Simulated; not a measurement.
# BaTl: from a guess to a relaxed structure, part 2 of 3

The task: take a trial cell of BaTl to zero force and stress.

DFT PBE, scalar-relativistic, plane waves, PAW. Earlier steps stand in the parts before.

**3. Coarse relaxation**

input.yaml reads:

```yaml
crystal:
  lattice:
    - [0.0, 3.29193928, 3.29193928]
    - [3.29193928, 0.0, 3.29193928]
    - [3.29193928, 3.29193928, 0.0]
  atoms:
    - { symbol: Ba, position: [0.25, 0.25, 0.25] }
    - { symbol: Tl, position: [0.0, 0.0, 0.0] }
basis:
  ecutwfc: 420
kpoints:
  mp_grid: { grid: [4, 4, 4] }
hamiltonian:
  xc: pbe
scf:
  occupations: { method: gaussian, width: 0.1 }
  lower_state_search: "off"
output:
  forces: true
  stress: true
  eigenvalues: true
relax:
  adjacent_minimum: "off"
  f_tol: 0.04
  max_steps: 70
  cell: { stress_tol: 0.4 }
```

Run with:

```bash
> dft run input.yaml --threads 1 --pin off --max-ram 2048MiB --backend cpu --events-out ev --progress --plain --runs-dir out
```

The program printed:

```text
Warning: RAYON_NUM_THREADS=1 ignored (pool sized by the plan → 1); use --threads N
Engine: dft, aarch64-unknown-linux-gnu
Pseudopotentials: kind: paw
Pseudopotential: Ba, paw, valence charge 10, recommended cutoff 420 eV (normal), Ba.paw
Pseudopotential: Tl, paw, valence charge 13, recommended cutoff 420 eV (normal), Tl.paw
Functional definition: PBE
  parameter kappa = 0.804
  parameter beta = 0.06672455060314922
  exchange = pbe_x(kappa = kappa, mu = beta*pi^2/3)
  correlation = pbe_c(beta = beta)
Crystal: 2 atoms, lattice volume = 71.349 Å³
Basis set: ecut = 420 eV, 1411 PW (Γ), exchange–correlation on 64×64×64 points (8 copies of the dense FFT grid, shifted against one another)
Bands: 16, of which v1, the nominal top of the filled ones, is band 12 counted from 1 (11 counted from 0)
Symmetry: 24 space group operations
Space group: F-43m (ITA 216), of the structure as read, at distance tolerance 4.1e-5 Å
k-points: 8 of 64 (time reversal used)
Non-local potential: Ba, projectors of the file, l = 0: 3, l = 1: 2, l = 2: 2, l = 3: 2
Non-local potential: Tl, projectors of the file, l = 0: 2, l = 1: 2, l = 2: 2, l = 3: 1
PAW form: soft (Blöchl's): semilocal exchange-correlation on the pseudo side does not see the compensation charge
PAW one-centre angular grid: Ba, 194 points (default); XC on 64 Gauss nodes
PAW one-centre angular grid: Tl, 590 points (default); XC on 64 Gauss nodes
Initial density: superposition of atomic densities (neutral atoms: chi_scale 0, normalization atom), corrected by the library's trained network
Initial wavefunctions: pseudopotential atomic-orbital guess
Functional: x = pbe(κ = 0.804, μ = 0.2195149727645171), c = pbe(β = 0.06672455060314922)
SCF iter   1: F=—  HF=-17391.109043 eV  |F-HF|=—  |Δ(HF+E_count)|=         —  Δρ=2.55e-3  dr2=4.19e-3  ethr=1.77e-3  ⟨swp⟩=8.5  Hψ=939  notcnv=0
preconditioner: auto → none  [insulator: Δε(μ)=0.157 eV  Ē_g=13.026 eV  σ=0.100 eV  W_gap=0.70  n_scr=14 (ndim 8)  ℏωp=20.1 eV  f_vac=0.000  D(μ)=3.27/eV (n_scr^D=26)  ε∞_Penn≈3.4]
SCF iter   2: F=—  HF=-17391.108227 eV  |F-HF|=—  |Δ(HF+E_count)|=   8.16e-4  Δρ=9.20e-4  dr2=2.83e-4  ethr=1.82e-5  ⟨swp⟩=2.1  Hψ=278  notcnv=0
SCF iter   3: F=—  HF=-17391.108454 eV  |F-HF|=—  |Δ(HF+E_count)|=   2.27e-4  Δρ=4.20e-4  dr2=5.63e-5  ethr=1.23e-6  ⟨swp⟩=2.8  Hψ=212  notcnv=0
SCF iter   4: F=—  HF=-17391.108542 eV  |F-HF|=—  |Δ(HF+E_count)|=   8.81e-5  Δρ=5.63e-5  dr2=3.07e-6  ethr=2.45e-7  ⟨swp⟩=3.0  Hψ=225  notcnv=0
iter 5 did not close the SCF: its close was put off for the readings that it lacked (scf_convergence_deferred on its scf_iter line)
SCF iter   5: F=-17391.108542 eV  HF=-17391.108542 eV  |F-HF|=3.24e-8  |Δ(HF+E_count)|=   2.04e-7  Δρ=9.66e-6  dr2=3.04e-8  ethr=1.33e-8  ⟨swp⟩=2.6  Hψ=215  notcnv=0
SCF iter   6: F=-17391.108542 eV  HF=-17391.108542 eV  |F-HF|=2.18e-10  |Δ(HF+E_count)|=   3.84e-8  Δρ=9.22e-7  dr2=4.10e-10  ethr=1.32e-10  ⟨swp⟩=3.8  Hψ=551  notcnv=0
SCF 1 converged in 6 iterations: F = -17391.108542 eV  dr2 = 4.10e-10
relax step   1: F+E_penalty+E_count = -17391.10854231 eV  Δ(F+E_penalty+E_count) = +0.000e0 eV  max|allowed force component| = 4.857e-17 eV/Å  Δτ_max = 0.0000 Å  P = +20.554 GPa  Ω = 71.349 Å³  (6 SCF iters, dr2 threshold 1.00e-7 eV, accepted)
Crystal: 2 atoms, lattice volume = 82.300 Å³
Basis set: ecut = 420 eV, 1639 PW (Γ), exchange–correlation on 64×64×64 points (8 copies of the dense FFT grid, shifted against one another)
Initial density: handed on by an earlier stage of this run
Initial wavefunctions: those handed on with the density
iter 1 solved again at ethr=1.39e-4 eV; its pass at ethr=3.10e-3 eV (dr2=3.20e-2 eV) is discarded
SCF iter   1: F=—  HF=-17392.161647 eV  |F-HF|=—  |Δ(HF+E_count)|=         —  Δρ=4.87e-3  dr2=3.23e-2  ethr=1.39e-4  ⟨swp⟩=1.8  Hψ=1139  notcnv=0
preconditioner: auto → none  [insulator: Δε(μ)=0.148 eV  Ē_g=12.836 eV  σ=0.100 eV  W_gap=0.65  n_scr=14 (ndim 8)  ℏωp=18.8 eV  f_vac=0.000  D(μ)=3.02/eV (n_scr^D=26)  ε∞_Penn≈3.1]
SCF iter   2: F=—  HF=-17392.152063 eV  |F-HF|=—  |Δ(HF+E_count)|=   9.58e-3  Δρ=1.96e-3  dr2=2.51e-3  ethr=1.39e-4  ⟨swp⟩=2.1  Hψ=221  notcnv=0
SCF iter   3: F=—  HF=-17392.151921 eV  |F-HF|=—  |Δ(HF+E_count)|=   1.41e-4  Δρ=8.50e-4  dr2=5.38e-4  ethr=1.09e-5  ⟨swp⟩=2.1  Hψ=209  notcnv=0
SCF iter   4: F=—  HF=-17392.152039 eV  |F-HF|=—  |Δ(HF+E_count)|=   1.17e-4  Δρ=3.00e-4  dr2=6.28e-5  ethr=2.34e-6  ⟨swp⟩=1.9  Hψ=184  notcnv=0
SCF iter   5: F=—  HF=-17392.152064 eV  |F-HF|=—  |Δ(HF+E_count)|=   2.51e-5  Δρ=5.56e-5  dr2=1.90e-6  ethr=2.73e-7  ⟨swp⟩=2.2  Hψ=182  notcnv=0
SCF iter   6: F=-17392.152065 eV  HF=-17392.152065 eV  |F-HF|=1.95e-8  |Δ(HF+E_count)|=   1.12e-6  Δρ=6.38e-6  dr2=2.35e-8  ethr=8.70e-10  ⟨swp⟩=8.6  Hψ=851  notcnv=0
SCF 2 converged in 6 iterations: F = -17392.152065 eV  dr2 = 2.35e-8
relax step   2: F+E_penalty+E_count = -17392.15206472 eV  Δ(F+E_penalty+E_count) = -1.044e0 eV  max|allowed force component| = 2.804e-17 eV/Å  Δτ_max = 0.0000 Å  P = +10.998 GPa  Ω = 82.300 Å³  energy of the carried Pulay correction = -1.382e-3 eV  (6 SCF iters, dr2 threshold 2.00e-7 eV, accepted)
Crystal: 2 atoms, lattice volume = 94.319 Å³
Basis set: ecut = 420 eV, 1837 PW (Γ), exchange–correlation on 64×64×64 points (8 copies of the dense FFT grid, shifted against one another)
iter 1 solved again at ethr=1.34e-4 eV; its pass at ethr=3.10e-3 eV (dr2=3.08e-2 eV) is discarded
SCF iter   1: F=—  HF=-17392.752281 eV  |F-HF|=—  |Δ(HF+E_count)|=         —  Δρ=4.18e-3  dr2=3.12e-2  ethr=1.34e-4  ⟨swp⟩=2.4  Hψ=1232  notcnv=0
preconditioner: auto → Kerker (q_TF=auto, 2.156 Å⁻¹)  [metal: Δε(μ)=0.108 eV  Ē_g=12.547 eV  σ=0.100 eV  W_gap=0.49  n_scr=14 (ndim 8)  ℏωp=17.5 eV  f_vac=0.002  D(μ)=4.93/eV (n_scr^D=58)]
SCF iter   2: F=—  HF=-17392.745824 eV  |F-HF|=—  |Δ(HF+E_count)|=   6.46e-3  Δρ=2.43e-3  dr2=1.08e-2  ethr=1.34e-4  ⟨swp⟩=2.0  Hψ=190  notcnv=0
SCF iter   3: F=—  HF=-17392.743370 eV  |F-HF|=—  |Δ(HF+E_count)|=   2.45e-3  Δρ=6.54e-4  dr2=9.59e-4  ethr=4.69e-5  ⟨swp⟩=3.0  Hψ=212  notcnv=0
SCF iter   4: F=—  HF=-17392.743450 eV  |F-HF|=—  |Δ(HF+E_count)|=   7.96e-5  Δρ=2.16e-4  dr2=1.44e-4  ethr=4.17e-6  ⟨swp⟩=2.8  Hψ=230  notcnv=0
SCF iter   5: F=—  HF=-17392.743460 eV  |F-HF|=—  |Δ(HF+E_count)|=   1.01e-5  Δρ=6.07e-5  dr2=9.52e-6  ethr=6.27e-7  ⟨swp⟩=2.8  Hψ=220  notcnv=0
SCF iter   6: F=—  HF=-17392.743461 eV  |F-HF|=—  |Δ(HF+E_count)|=   4.96e-7  Δρ=1.94e-5  dr2=7.02e-7  ethr=4.14e-8  ⟨swp⟩=2.2  Hψ=210  notcnv=0
SCF iter   7: F=-17392.743461 eV  HF=-17392.743461 eV  |F-HF|=4.95e-9  |Δ(HF+E_count)|=   1.33e-7  Δρ=4.86e-6  dr2=5.58e-8  ethr=8.70e-10  ⟨swp⟩=8.5  Hψ=857  notcnv=0
SCF 3 converged in 7 iterations: F = -17392.743461 eV  dr2 = 5.58e-8
relax step   3: F+E_penalty+E_count = -17392.74346068 eV  Δ(F+E_penalty+E_count) = -5.914e-1 eV  max|allowed force component| = 4.742e-17 eV/Å  Δτ_max = 0.0000 Å  P = +5.371 GPa  Ω = 94.319 Å³  energy of the carried Pulay correction = -2.583e-3 eV  (7 SCF iters, dr2 threshold 2.00e-7 eV, accepted)
Crystal: 2 atoms, lattice volume = 107.245 Å³
Basis set: ecut = 420 eV, 2085 PW (Γ), exchange–correlation on 64×64×64 points (8 copies of the dense FFT grid, shifted against one another)
iter 1 solved again at ethr=1.27e-4 eV; its pass at ethr=3.10e-3 eV (dr2=2.93e-2 eV) is discarded
SCF iter   1: F=—  HF=-17393.031227 eV  |F-HF|=—  |Δ(HF+E_count)|=         —  Δρ=3.54e-3  dr2=2.97e-2  ethr=1.27e-4  ⟨swp⟩=1.6  Hψ=1153  notcnv=0
preconditioner: auto → none  [insulator: Δε(μ)=0.185 eV  Ē_g=12.475 eV  σ=0.100 eV  W_gap=0.63  n_scr=14 (ndim 8)  ℏωp=16.4 eV  f_vac=0.004  D(μ)=6.30/eV (n_scr^D=58)  ε∞_Penn≈2.7]
SCF iter   2: F=—  HF=-17393.022438 eV  |F-HF|=—  |Δ(HF+E_count)|=   8.79e-3  Δρ=1.62e-3  dr2=2.82e-3  ethr=1.27e-4  ⟨swp⟩=2.5  Hψ=232  notcnv=0
SCF iter   3: F=—  HF=-17393.022217 eV  |F-HF|=—  |Δ(HF+E_count)|=   2.21e-4  Δρ=6.64e-4  dr2=5.84e-4  ethr=1.23e-5  ⟨swp⟩=2.2  Hψ=219  notcnv=0
SCF iter   4: F=—  HF=-17393.022307 eV  |F-HF|=—  |Δ(HF+E_count)|=   9.02e-5  Δρ=1.06e-4  dr2=1.57e-5  ethr=2.54e-6  ⟨swp⟩=2.4  Hψ=212  notcnv=0
SCF iter   5: F=—  HF=-17393.022315 eV  |F-HF|=—  |Δ(HF+E_count)|=   8.14e-6  Δρ=2.38e-5  dr2=6.67e-7  ethr=6.81e-8  ⟨swp⟩=2.5  Hψ=240  notcnv=0
SCF iter   6: F=-17393.022316 eV  HF=-17393.022316 eV  |F-HF|=8.79e-9  |Δ(HF+E_count)|=   2.70e-7  Δρ=3.22e-6  dr2=1.43e-8  ethr=8.70e-10  ⟨swp⟩=8.6  Hψ=824  notcnv=0
SCF 4 converged in 6 iterations: F = -17393.022316 eV  dr2 = 1.43e-8
relax step   4: F+E_penalty+E_count = -17393.02231568 eV  Δ(F+E_penalty+E_count) = -2.789e-1 eV  max|allowed force component| = 3.701e-17 eV/Å  Δτ_max = 0.0000 Å  P = +1.825 GPa  Ω = 107.245 Å³  energy of the carried Pulay correction = -3.620e-3 eV  (6 SCF iters, dr2 threshold 2.00e-7 eV, accepted)
Crystal: 2 atoms, lattice volume = 115.365 Å³
Basis set: ecut = 420 eV, 2229 PW (Γ), exchange–correlation on 64×64×64 points (8 copies of the dense FFT grid, shifted against one another)
iter 1 solved again at ethr=3.86e-5 eV; its pass at ethr=3.10e-3 eV (dr2=8.88e-3 eV) is discarded
SCF iter   1: F=—  HF=-17393.073644 eV  |F-HF|=—  |Δ(HF+E_count)|=         —  Δρ=1.84e-3  dr2=9.06e-3  ethr=3.86e-5  ⟨swp⟩=2.2  Hψ=1057  notcnv=0
preconditioner: auto → none  [insulator: Δε(μ)=0.150 eV  Ē_g=12.332 eV  σ=0.100 eV  W_gap=0.62  n_scr=14 (ndim 8)  ℏωp=15.8 eV  f_vac=0.000  D(μ)=6.40/eV (n_scr^D=58)  ε∞_Penn≈2.7]
SCF iter   2: F=—  HF=-17393.070702 eV  |F-HF|=—  |Δ(HF+E_count)|=   2.94e-3  Δρ=8.70e-4  dr2=7.79e-4  ethr=3.86e-5  ⟨swp⟩=2.6  Hψ=219  notcnv=0
SCF iter   3: F=—  HF=-17393.070623 eV  |F-HF|=—  |Δ(HF+E_count)|=   7.98e-5  Δρ=3.50e-4  dr2=1.56e-4  ethr=3.39e-6  ⟨swp⟩=2.5  Hψ=224  notcnv=0
SCF iter   4: F=—  HF=-17393.070660 eV  |F-HF|=—  |Δ(HF+E_count)|=   3.74e-5  Δρ=6.31e-5  dr2=5.46e-6  ethr=6.80e-7  ⟨swp⟩=2.2  Hψ=224  notcnv=0
SCF iter   5: F=—  HF=-17393.070660 eV  |F-HF|=—  |Δ(HF+E_count)|=   7.85e-8  Δρ=1.34e-5  dr2=2.46e-7  ethr=2.37e-8  ⟨swp⟩=2.6  Hψ=246  notcnv=0
SCF iter   6: F=-17393.070660 eV  HF=-17393.070660 eV  |F-HF|=3.13e-9  |Δ(HF+E_count)|=   8.44e-8  Δρ=2.03e-6  dr2=6.38e-9  ethr=8.70e-10  ⟨swp⟩=7.5  Hψ=739  notcnv=0
SCF 5 converged in 6 iterations: F = -17393.070660 eV  dr2 = 6.38e-9
relax step   5: F+E_penalty+E_count = -17393.07066002 eV  Δ(F+E_penalty+E_count) = -4.834e-2 eV  max|allowed force component| = 7.228e-17 eV/Å  Δτ_max = 0.0000 Å  P = +0.145 GPa  Ω = 115.365 Å³  energy of the carried Pulay correction = -4.171e-3 eV  (6 SCF iters, dr2 threshold 2.00e-7 eV, accepted)
Basis set: ecut = 420 eV, 2229 PW (Γ), exchange–correlation on 80×80×80 points (8 copies of the dense FFT grid, shifted against one another)
Initial wavefunctions: pseudopotential atomic-orbital guess (no wavefunctions were taken with the density)
iter 1 solved again at ethr=7.63e-6 eV; its pass at ethr=3.10e-3 eV (dr2=1.76e-3 eV) is discarded
SCF iter   1: F=—  HF=-17393.121335 eV  |F-HF|=—  |Δ(HF+E_count)|=         —  Δρ=1.35e-3  dr2=8.28e-4  ethr=7.63e-6  ⟨swp⟩=2.1  Hψ=1110  notcnv=0
preconditioner: auto → none  [insulator: Δε(μ)=0.152 eV  Ē_g=12.273 eV  σ=0.100 eV  W_gap=0.62  n_scr=14 (ndim 8)  ℏωp=15.8 eV  f_vac=0.000  D(μ)=6.40/eV (n_scr^D=58)  ε∞_Penn≈2.7]
SCF iter   2: F=—  HF=-17393.121126 eV  |F-HF|=—  |Δ(HF+E_count)|=   2.09e-4  Δρ=4.77e-4  dr2=9.15e-5  ethr=3.60e-6  ⟨swp⟩=2.1  Hψ=181  notcnv=0
SCF iter   3: F=—  HF=-17393.121163 eV  |F-HF|=—  |Δ(HF+E_count)|=   3.72e-5  Δρ=2.22e-4  dr2=1.10e-5  ethr=3.98e-7  ⟨swp⟩=2.0  Hψ=151  notcnv=0
SCF iter   4: F=—  HF=-17393.121185 eV  |F-HF|=—  |Δ(HF+E_count)|=   2.13e-5  Δρ=3.68e-5  dr2=6.54e-7  ethr=4.79e-8  ⟨swp⟩=2.0  Hψ=191  notcnv=0
SCF iter   5: F=—  HF=-17393.121186 eV  |F-HF|=—  |Δ(HF+E_count)|=   1.76e-6  Δρ=3.98e-6  dr2=1.42e-8  ethr=2.84e-9  ⟨swp⟩=2.1  Hψ=214  notcnv=0
SCF iter   6: F=-17393.121186 eV  HF=-17393.121186 eV  |F-HF|=1.07e-9  |Δ(HF+E_count)|=   4.51e-9  Δρ=1.07e-6  dr2=8.35e-10  ethr=5.57e-12  ⟨swp⟩=5.9  Hψ=659  notcnv=0
SCF 6 converged in 6 iterations: F = -17393.121186 eV  dr2 = 8.35e-10
relax step   6: F+E_penalty+E_count = -17393.12118648 eV  Δ(F+E_penalty+E_count) = -5.053e-2 eV  max|allowed force component| = 6.765e-17 eV/Å  Δτ_max = 0.0000 Å  P = +0.990 GPa  Ω = 115.365 Å³  stress off target by 9.90e-1 GPa  SCF on the basis re-selected at this cell (its energy is not comparable with the rows above)  (6 SCF iters)
basis re-selected at this cell: Δ(F+E_penalty+E_count) = -5.053e-2 eV, ΔP = +0.845 GPa vs the last step (what re-selecting the basis moved, of the pressure what is left beyond the Pulay correction that the steps carried, after the strain that the cell walked since its last selection, with what the two solves' SCF thresholds leave and, on support functions, any second-order correction that the steps lacked; it is no measure of the basis error at this ecutwfc). The dense FFT grid was sized anew with the basis: this SCF ran on 40×40×40 points, the steps before it on 32×32×32, so part of this shift can come from that change (see relax.cell in the input reference). This SCF's stress stands 9.90e-1 GPa from its target on what of the cell is left free (relax.cell.stress_tol is 4.00e-1 GPa) and its largest allowed force component is 6.77e-17 eV/Å (relax.f_tol is 4.00e-2 eV/Å): not within both, so this SCF does not close the relaxation
Crystal: 2 atoms, lattice volume = 120.613 Å³
Basis set: ecut = 420 eV, 2397 PW (Γ), exchange–correlation on 80×80×80 points (8 copies of the dense FFT grid, shifted against one another)
iter 1 solved again at ethr=1.58e-5 eV; its pass at ethr=3.10e-3 eV (dr2=3.63e-3 eV) is discarded
SCF iter   1: F=—  HF=-17393.144453 eV  |F-HF|=—  |Δ(HF+E_count)|=         —  Δρ=1.08e-3  dr2=3.70e-3  ethr=1.58e-5  ⟨swp⟩=1.9  Hψ=925  notcnv=0
preconditioner: auto → none  [insulator: Δε(μ)=0.120 eV  Ē_g=12.240 eV  σ=0.100 eV  W_gap=0.54  n_scr=14 (ndim 8)  ℏωp=15.5 eV  f_vac=0.000  D(μ)=6.37/eV (n_scr^D=58)  ε∞_Penn≈2.6]
SCF iter   2: F=—  HF=-17393.143203 eV  |F-HF|=—  |Δ(HF+E_count)|=   1.25e-3  Δρ=4.64e-4  dr2=2.86e-4  ethr=1.58e-5  ⟨swp⟩=2.0  Hψ=191  notcnv=0
SCF iter   3: F=—  HF=-17393.143171 eV  |F-HF|=—  |Δ(HF+E_count)|=   3.26e-5  Δρ=1.85e-4  dr2=5.14e-5  ethr=1.24e-6  ⟨swp⟩=2.0  Hψ=181  notcnv=0
SCF iter   4: F=—  HF=-17393.143182 eV  |F-HF|=—  |Δ(HF+E_count)|=   1.14e-5  Δρ=7.07e-5  dr2=7.72e-6  ethr=2.23e-7  ⟨swp⟩=1.9  Hψ=169  notcnv=0
SCF iter   5: F=—  HF=-17393.143183 eV  |F-HF|=—  |Δ(HF+E_count)|=   6.54e-7  Δρ=1.39e-5  dr2=2.59e-7  ethr=3.36e-8  ⟨swp⟩=2.6  Hψ=207  notcnv=0
SCF iter   6: F=-17393.143183 eV  HF=-17393.143183 eV  |F-HF|=2.09e-9  |Δ(HF+E_count)|=   9.42e-8  Δρ=1.50e-6  dr2=3.32e-9  ethr=8.70e-10  ⟨swp⟩=5.2  Hψ=614  notcnv=0
SCF 7 converged in 6 iterations: F = -17393.143183 eV  dr2 = 3.32e-9
relax step   7: F+E_penalty+E_count = -17393.14318294 eV  Δ(F+E_penalty+E_count) = -2.200e-2 eV  max|allowed force component| = 6.245e-17 eV/Å  Δτ_max = 0.0000 Å  P = +0.397 GPa  Ω = 120.613 Å³  energy of the carried Pulay correction = -3.542e-4 eV  (6 SCF iters, dr2 threshold 2.00e-7 eV, accepted)
iter 1 solved again at ethr=5.49e-7 eV; its pass at ethr=3.10e-3 eV (dr2=1.26e-4 eV) is discarded
SCF iter   1: F=—  HF=-17393.143513 eV  |F-HF|=—  |Δ(HF+E_count)|=         —  Δρ=3.98e-5  dr2=3.72e-7  ethr=5.49e-7  ⟨swp⟩=3.1  Hψ=1214  notcnv=0
preconditioner: auto → none  [insulator: Δε(μ)=0.122 eV  Ē_g=12.200 eV  σ=0.100 eV  W_gap=0.55  n_scr=14 (ndim 8)  ℏωp=15.5 eV  f_vac=0.000  D(μ)=6.37/eV (n_scr^D=58)  ε∞_Penn≈2.6]
SCF iter   2: F=—  HF=-17393.143512 eV  |F-HF|=—  |Δ(HF+E_count)|=   1.56e-6  Δρ=1.84e-5  dr2=6.40e-8  ethr=1.62e-9  ⟨swp⟩=2.0  Hψ=206  notcnv=0
SCF iter   3: F=—  HF=-17393.143513 eV  |F-HF|=—  |Δ(HF+E_count)|=   1.23e-6  Δρ=6.07e-6  dr2=8.03e-9  ethr=2.78e-10  ⟨swp⟩=2.8  Hψ=205  notcnv=0
SCF iter   4: F=-17393.143513 eV  HF=-17393.143513 eV  |F-HF|=2.75e-9  |Δ(HF+E_count)|=   1.46e-7  Δρ=9.77e-7  dr2=3.15e-10  ethr=5.57e-12  ⟨swp⟩=6.5  Hψ=624  notcnv=0
SCF 8 converged in 4 iterations: F = -17393.143513 eV  dr2 = 3.15e-10
relax step   8: F+E_penalty+E_count = -17393.14351307 eV  Δ(F+E_penalty+E_count) = -3.301e-4 eV  max|allowed force component| = 5.320e-17 eV/Å  Δτ_max = 0.0000 Å  P = +0.396 GPa  Ω = 120.613 Å³  stress off target by 3.96e-1 GPa  SCF on the basis re-selected at this cell (its energy is not comparable with the rows above)  (4 SCF iters)
basis re-selected at this cell: Δ(F+E_penalty+E_count) = -3.301e-4 eV, ΔP = -0.001 GPa vs the last step (what re-selecting the basis moved, of the pressure what is left beyond the Pulay correction that the steps carried, after the strain that the cell walked since its last selection, with what the two solves' SCF thresholds leave and, on support functions, any second-order correction that the steps lacked; it is no measure of the basis error at this ecutwfc). This SCF's stress stands 3.96e-1 GPa from its target on what of the cell is left free (relax.cell.stress_tol is 4.00e-1 GPa) and its largest allowed force component is 5.32e-17 eV/Å (relax.f_tol is 4.00e-2 eV/Å): within both
SCF converged after 4 iterations
Free energy (F): -17393.143513 eV
Harris-Foulkes:  -17393.143513 eV  (|F-HF|=2.75e-9)
Internal energy: -17393.111670 eV  (E = F + TS)
E sigma→0 (E₀):  -17393.127591 eV
Entropy (-TS):   -0.031843 eV (-15.922 meV/atom)
Fermi energy:    4.599880 eV
--- Per-component energies (eV) ---
  E_band       = -169.439767
  E_kinetic    = 499.830744
  E_local      = -1853.503869  (includes V_loc(G=0)·N_el)
  E_nonlocal   = 373.751290
  E_hartree    = 696.844494
  E_xc         = -396.798665
  E_vxc        = -275.116317  (∫ρ·V_xc dr)
  E_paw        = -15389.652396  (= ΣΔE_a)
  E_vpaw       = -308.090327  (= ΣTr[D̂ρ^β])
  E_aug_tail   = 0.000032  (compensation charges beyond the density's cutoff)
  E_ewald      = -1323.583300
  E_smearing   = -0.031843  (= −TS)
  E_closure    = 0.000000  (closes the sum)
  Σ components = -17393.143513   (vs F -17393.143513, Δ=0.00e0)
--- Forces (eV/Å), atoms counted from 1 ---
  atom   1  Ba    -0.00000000    -0.00000000     0.00000000
  atom   2  Tl     0.00000000     0.00000000    -0.00000000
  max |Σ_I F_I| component: 3.24e-17 eV/Å
--- Stress (GPa, compression-positive) ---
        0.396106       0.000000       0.000000
        0.000000       0.396106      -0.000000
        0.000000      -0.000000       0.396106
  P = ⅓ Tr σ = 0.3961 GPa (3.961 kbar)
--- Band table (eV; the first three rows and the last of 8) ---
  k-point 0: bands = ["-24.2349", "-9.4906", "-9.4906", "-9.4906", "-7.2696", "-7.2696", "-7.2003", "-7.2003", "-7.2003", "-2.1591", "4.5011", "4.5011", "4.5011", "6.0028", "7.1051", "7.1051"]
  k-point 1: bands = ["-24.2337", "-9.5050", "-9.4878", "-9.4878", "-7.2709", "-7.2709", "-7.2490", "-7.2102", "-7.2102", "-1.9427", "3.8391", "4.6588", "4.6588", "6.9550", "6.9550", "7.3338"]
  k-point 2: bands = ["-24.2325", "-9.5188", "-9.4851", "-9.4851", "-7.2962", "-7.2707", "-7.2707", "-7.2215", "-7.2215", "-1.7278", "3.6937", "4.7577", "4.7577", "7.2297", "7.3700", "7.3700"]
  k-point 7: bands = ["-24.2316", "-9.5120", "-9.5006", "-9.4809", "-7.2938", "-7.2829", "-7.2617", "-7.2608", "-7.2292", "-1.5803", "4.0332", "4.2392", "5.2535", "5.8042", "7.2487", "7.5202"]
--- Relaxed structure (6 steps of the walk, 6 accepted, 2 SCFs on fresh bases) ---
  F+E_penalty+E_count = -17393.14351307 eV   max|allowed force component| = 5.320e-17 eV/Å   (the final SCF, on the basis selected at the relaxed cell)
  cell:  # Å, volume = 120.6132 Å³
    - [-4.104162942121368e-34, 3.921524780483721, 3.921524780483721]
    - [3.921524780483721, 1.0656492915673046e-33, 3.921524780483721]
    - [3.921524780483721, 3.921524780483721, -1.4633271556972025e-33]
  atoms:
    - { symbol: Ba, position: [0.25, 0.25, 0.25] }
    - { symbol: Tl, position: [-5.540398935365051e-34, 6.294557459496964e-34, 4.918789485171474e-34] }
```

Wall time 12 s (1 thread of Arm Neoverse V1, shared host); peak memory 0.35 GiB.

Relaxation path:

```csv
step,energy from step 1 (eV/cell),largest force component (eV/Å),pressure (GPa),volume (Å³)
1,0.0000,0.0000,20.55,71.35
2,-1.0435,0.0000,11.00,82.30
3,-1.6349,0.0000,5.37,94.32
4,-1.9138,0.0000,1.82,107.24
5,-1.9621,0.0000,0.15,115.37
6,-2.0126,0.0000,0.99,115.37
7,-2.0346,0.0000,0.40,120.61
8,-2.0350,0.0000,0.40,120.61
```

Step 1 is the start. Steps 6, 8 each repeat the geometry before them on a plane-wave basis chosen anew, so the energy can jump there without any move.

Lengths and angles in the start's conventional setting:

|  | before | after | change |
| --- | --- | --- | --- |
| a (Å) | 6.584 | 7.843 | +19.1 % |
| b (Å) | 6.584 | 7.843 | +19.1 % |
| c (Å) | 6.584 | 7.843 | +19.1 % |
| volume (Å³/atom) | 35.67 | 60.31 | +69.0 % |
| shortest distance (Å) | 2.851 | 3.396 | +19.1 % |
| space group (0.01 Å) | F-43m | F-43m | same |

The run keeps the 24 symmetry operations of the start, so it could not have lowered the symmetry.

[end of part 2 of 3]
